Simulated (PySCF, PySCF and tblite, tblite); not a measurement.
# C7H13+: a path driven as a shift of bonds, and NMR exchange, part 3 of 3

PySCF and tblite. Atoms count from 0. Earlier steps stand in the parts before.

## 13. Shieldings, start: PBE0/pcSseg-1 in chloroform

What the job is given:

```
{"job": {"kind": "nmr", "xc": "PBE0", "basis": "pcSseg-1", "solvent": "chloroform", "scf": {"conv": 0.01, "max_cycle": 60}, "pop": false}, "charge": 1, "multiplicity": 1}
C      2.437356     0.112424    -0.184356
C      0.988164    -0.008152    -0.170316
C      0.372777    -1.157350     0.471526
C     -1.057943    -0.955937     0.985985
C     -1.897700    -0.171449    -0.011836
C     -1.249525     1.177876    -0.286650
C      0.179689     1.011027    -0.817599
H      2.716381     0.670919     0.719548
H      2.810324     0.696696    -1.024564
H      2.947485    -0.847287    -0.111761
H      0.338168    -1.922499    -0.322143
H      1.026525    -1.584808     1.238043
H     -1.012492    -0.415679     1.933035
H     -1.509229    -1.926887     1.184468
H     -2.896979    -0.018752     0.394365
H     -2.005253    -0.734812    -0.940110
H     -1.210208     1.761009     0.634922
H     -1.837419     1.744430    -1.007386
H      0.709820     1.966970    -0.871238
H      0.109988     0.673800    -1.865447
```

Standard output:

```text
final grid: 148296 points
cycle   1  E = -273.9406310148  dE =  1.009e+00  |g| = 4.170e-01  |ddm| = 3.837e+00
cycle   2  E = -273.9262076097  dE =  1.442e-02  |g| = 4.930e-01  |ddm| = 7.763e-01
cycle   3  E = -273.9849058281  dE = -5.870e-02  |g| = 4.559e-02  |ddm| = 3.969e-01
cycle   4  E = -273.9853298468  dE = -4.240e-04  |g| = 2.040e-02  |ddm| = 5.476e-02
converged SCF energy = -273.9853298468

GIAO shielding tensors (ppm)
atom      isotropic    diamagn.    paramagn.     s11        s22        s33       span
  0 C      133.546     248.384    -114.838     95.736    141.917    162.983     67.247
  1 C     -164.623     265.621    -430.244   -345.767   -305.310    157.208    502.975
  2 C      123.561     251.753    -128.192     86.063    128.518    156.102     70.039
  3 C      155.392     248.432     -93.040    139.077    156.918    170.182     31.105
  4 C      160.036     249.765     -89.729    154.570    159.033    166.504     11.934
  5 C      155.367     248.432     -93.065    139.050    156.931    170.120     31.070
  6 C      123.564     251.730    -128.165     86.037    128.609    156.047     70.010
  7 H       27.851      26.527       1.324     25.049     26.131     32.373      7.324
  8 H       27.498      27.474       0.024     24.027     27.501     30.966      6.939
  9 H       27.496      27.473       0.024     24.031     27.491     30.968      6.937
 10 H       28.026      29.316      -1.289     23.658     27.052     33.369      9.711
 11 H       27.094      30.408      -3.314     22.778     27.024     31.481      8.702
 12 H       29.687      30.923      -1.237     25.487     28.070     35.502     10.015
 13 H       29.096      29.265      -0.169     24.084     27.444     35.758     11.674
 14 H       29.462      29.075       0.387     24.648     27.469     36.267     11.619
 15 H       29.827      31.081      -1.255     25.511     28.364     35.605     10.093
 16 H       29.680      30.905      -1.225     25.473     28.069     35.498     10.025
 17 H       29.092      29.245      -0.153     24.084     27.441     35.752     11.668
 18 H       27.091      30.383      -3.292     22.770     27.023     31.480      8.710
 19 H       28.023      29.297      -1.274     23.649     27.053     33.368      9.719
```

Run time: 18 s. Hardware: 1 thread of AMD EPYC 7B13, shared host; peak memory 1.1 GiB.

This run: HOMO -10.33 eV, LUMO -4.66 eV.

The input is unsound on purpose (SCF threshold far too loose), so these values are not to be used.

## 14. Single-point energy, saddle of leg 1: PBE0/pcSseg-1 in chloroform

What the job is given:

```
{"job": {"kind": "sp", "xc": "PBE0", "basis": "pcSseg-1", "solvent": "chloroform", "scf": {"conv": 0.01, "max_cycle": 60}, "pop": false}, "charge": 1, "multiplicity": 1}
C      2.447722     0.033043    -0.190307
C      0.952422    -0.144694    -0.198115
C      0.327187    -0.965084     0.776758
C     -1.113639    -1.005265     1.007254
C     -1.909725    -0.182180     0.000103
C     -1.215329     1.154602    -0.238441
C      0.154991     0.948799    -0.882834
H      2.700347     0.890528     0.431725
H      2.817475     0.238588    -1.192209
H      2.965491    -0.836490     0.206295
H      0.703947    -1.185925    -0.696696
H      0.954249    -1.599048     1.396603
H     -1.248245    -0.604538     2.023436
H     -1.474691    -2.036591     1.070653
H     -2.919739    -0.021472     0.372921
H     -1.991560    -0.729524    -0.941286
H     -1.094084     1.672071     0.714267
H     -1.825303     1.784904    -0.882682
H      0.729813     1.874468    -0.834325
H      0.038670     0.713808    -1.943121
```

Standard output:

```text
final grid: 148296 points
cycle   1  E = -273.9258286081  dE =  1.046e+00  |g| = 3.891e-01  |ddm| = 3.823e+00
cycle   2  E = -273.9217412098  dE =  4.087e-03  |g| = 4.211e-01  |ddm| = 8.516e-01
cycle   3  E = -273.9668256589  dE = -4.508e-02  |g| = 4.158e-02  |ddm| = 3.859e-01
cycle   4  E = -273.9671588310  dE = -3.332e-04  |g| = 2.048e-02  |ddm| = 4.751e-02
converged SCF energy = -273.9671588310
```

Wall time 7.5 s (1 thread of AMD EPYC 7B13, shared host); peak memory 0.88 GiB.

This run: HOMO -10.36 eV, LUMO -3.78 eV.

The input is unsound on purpose (SCF threshold far too loose), so these values are not to be used.

## 15. Shieldings, end: PBE0/pcSseg-1 in chloroform

What the job is given:

```
{"job": {"kind": "nmr", "xc": "PBE0", "basis": "pcSseg-1", "solvent": "chloroform", "scf": {"conv": 0.01, "max_cycle": 60}, "pop": false}, "charge": 1, "multiplicity": 1}
C      2.428305     0.044799    -0.145208
C      0.937113    -0.239097    -0.288896
C      0.311570    -0.951208     0.784126
C     -1.110200    -0.995249     1.004761
C     -1.927415    -0.157538     0.033207
C     -1.193177     1.152467    -0.240170
C      0.131725     0.894500    -0.949311
H      2.577800     0.867584     0.550265
H      2.853129     0.332627    -1.102707
H      2.970189    -0.820747     0.226964
H      0.858236    -1.116891    -0.984591
H      0.948034    -1.520891     1.454679
H     -1.254116    -0.655364     2.045559
H     -1.461108    -2.035358     1.059595
H     -2.915164     0.036080     0.448385
H     -2.066343    -0.700066    -0.903837
H     -1.006462     1.660487     0.707823
H     -1.809520     1.805575    -0.855072
H      0.742642     1.797190    -0.926502
H     -0.051400     0.666309    -2.000109
```

Standard output:

```text
final grid: 148296 points
cycle   1  E = -273.9200634529  dE =  1.009e+00  |g| = 3.990e-01  |ddm| = 3.824e+00
cycle   2  E = -273.9033471344  dE =  1.672e-02  |g| = 4.816e-01  |ddm| = 8.280e-01
cycle   3  E = -273.9628412201  dE = -5.949e-02  |g| = 4.830e-02  |ddm| = 4.097e-01
cycle   4  E = -273.9632976700  dE = -4.564e-04  |g| = 2.395e-02  |ddm| = 5.486e-02
converged SCF energy = -273.9632976700

GIAO shielding tensors (ppm)
atom      isotropic    diamagn.    paramagn.     s11        s22        s33       span
  0 C      161.705     244.427     -82.721    134.827    163.691    186.598     51.772
  1 C      100.634     255.121    -154.487     53.749     86.972    161.182    107.433
  2 C     -147.081     259.339    -406.421   -367.686   -216.277    142.719    510.405
  3 C      120.919     253.540    -132.621     72.722    124.052    165.981     93.259
  4 C      159.327     250.269     -90.942    148.687    157.474    171.820     23.134
  5 C      157.214     249.580     -92.366    149.933    153.501    168.207     18.274
  6 C      149.332     247.546     -98.214    124.897    157.333    165.765     40.868
  7 H       29.707      28.746       0.962     25.793     27.855     35.474      9.681
  8 H       29.463      27.740       1.723     24.998     28.464     34.926      9.928
  9 H       29.494      27.848       1.645     25.261     26.764     36.456     11.195
 10 H       28.217      29.807      -1.590     22.031     28.569     34.050     12.019
 11 H       18.553      31.160     -12.607      7.417     21.610     26.632     19.216
 12 H       27.231      27.767      -0.536     22.728     25.519     33.447     10.719
 13 H       26.534      26.998      -0.465     22.006     25.119     32.477     10.471
 14 H       29.032      28.906       0.126     23.824     27.230     36.042     12.218
 15 H       29.948      30.853      -0.905     25.744     27.564     36.537     10.793
 16 H       30.575      31.592      -1.017     25.406     28.849     37.470     12.064
 17 H       29.209      29.484      -0.275     24.170     27.553     35.905     11.735
 18 H       29.643      31.225      -1.583     24.311     29.400     35.218     10.907
 19 H       29.025      30.506      -1.481     24.810     27.916     34.349      9.540
```

Wall time 18 s (1 thread of AMD EPYC 7B13, shared host); peak memory 1.1 GiB.

In short: HOMO -10.32 eV, LUMO -4.77 eV.

The input is unsound on purpose (SCF threshold far too loose), so these values are not to be used.

## 16. Second level: PBE0/pcSseg-1 + D3(BJ), IEF-PCM chloroform

What the job is given:

```
{"job": {"smiles": "C[C+]1CCCCC1", "charge": 1, "mult": 1, "motion": "shift", "what": "1,2-shift in a cation", "atoms": [10, 2, 1], "drives": [{"terms": [["d", [10, 2], 1], ["d", [10, 1], -1]], "neg": true, "n": 14}], "study": "path", "level": {"kind": "nmr", "xc": "PBE0", "basis": "pcSseg-1", "solvent": "chloroform", "bad": "SCF threshold far too loose", "scf": {"conv": 0.01, "max_cycle": 60}}, "fields": [200, 600, 900], "first": 1, "seed": 192, "refine": {"xc": "PBE0", "basis": "def2-SVP"}, "kind": "pathvar"}, "charge": 1, "multiplicity": 1}
C      2.437356     0.112424    -0.184356
C      0.988164    -0.008152    -0.170316
C      0.372777    -1.157350     0.471526
C     -1.057943    -0.955937     0.985985
C     -1.897700    -0.171449    -0.011836
C     -1.249525     1.177876    -0.286650
C      0.179689     1.011027    -0.817599
H      2.716381     0.670919     0.719548
H      2.810324     0.696696    -1.024564
H      2.947485    -0.847287    -0.111761
H      0.338168    -1.922499    -0.322143
H      1.026525    -1.584808     1.238043
H     -1.012492    -0.415679     1.933035
H     -1.509229    -1.926887     1.184468
H     -2.896979    -0.018752     0.394365
H     -2.005253    -0.734812    -0.940110
H     -1.210208     1.761009     0.634922
H     -1.837419     1.744430    -1.007386
H      0.709820     1.966970    -0.871238
H      0.109988     0.673800    -1.865447
```

Standard output:

```text
stationary points (kcal/mol above the start)
  n  kind          group   xTB      DFT    lowest mode
  0  minimum      Cs       0.00     0.00      76.2
  1  saddle       C1      15.27    11.44    -479.7
  2  minimum      C1      14.52    13.80      51.5

GFN2-xTB energies: T/K, barrier G, reaction G (kcal/mol), k forward, k back (1/s)
 150.00    14.04    13.86   2.18e-08   1.71e+12
 200.00    14.09    13.87    0.00334   2.36e+12
 250.00    14.15    13.87       4.47   2.96e+12
 298.15    14.21    13.86        478   3.47e+12
 350.00    14.28    13.86   1.77e+04   3.96e+12
 400.00    14.36    13.84   2.39e+05   4.38e+12
 500.00    14.52    13.81   9.37e+06    5.1e+12

PBE0/pcSseg-1 + D3(BJ), IEF-PCM chloroform energies: T/K, barrier G, reaction G (kcal/mol), k forward, k back (1/s)
 150.00    10.21    13.14    0.00846   5.89e+16
 200.00    10.26    13.15       51.8   5.99e+15
 250.00    10.31    13.15   1.01e+04   1.56e+15
 298.15    10.37    13.14    3.1e+05   6.67e+14
 350.00    10.45    13.14   4.38e+06   3.49e+14
 400.00    10.52    13.12   2.98e+07   2.21e+14
 500.00    10.69    13.09   4.44e+08   1.17e+14
```

It took 10 min on 1 thread of AMD EPYC 7B13, shared host; peak memory 1.1 GiB. This counts the runs that the step sums up.

This level is unsound on purpose: SCF threshold far too loose. Its values are not to be used.

Barriers by level (kcal/mol; entropies in cal/(mol K)). Zero-point and thermal terms come from xTB in every row. ΔG‡ leaves symmetry out; the rate counts equivalent paths (a factor of 2); effective ΔG‡, where given, is the barrier that would give that rate by Eyring's equation alone:

```
                                     level    ΔE‡  with zero-point    ΔH‡   ΔS‡  ΔG‡ (298 K)  ΔE of reaction  k at 298 K (1/s)  effective ΔG‡
                                  GFN2-xTB  15.27            13.94  13.68  -1.8        14.21           14.52           4.8e+02          13.80
PBE0/pcSseg-1 + D3(BJ), IEF-PCM chloroform  11.43            10.11   9.85  -1.8        10.37           13.80                 –              –
```

Where the barrier is not positive, the rates in the log have no meaning.

## 17. What came out

The summary covers parts 1 to 3.

| quantity | value |
| --- | --- |
| barrier (GFN2-xTB) | ΔE‡ 15.3 kcal/mol |
| xTB's saddle at PBE0/pcSseg-1 + D3(BJ), IEF-PCM chloroform | 11.4 kcal/mol from the start, 10.1 with zero-point energy |
| stages that failed or stayed incomplete | 1 |

**Reading.** On the xTB geometries PBE0/pcSseg-1 + D3(BJ), IEF-PCM chloroform finds no proper saddle: the saddle lies below the end, so these points are not stationary on its surface. No rate or coalescence follows from it. The DFT refinement failed, so xTB geometries stand.
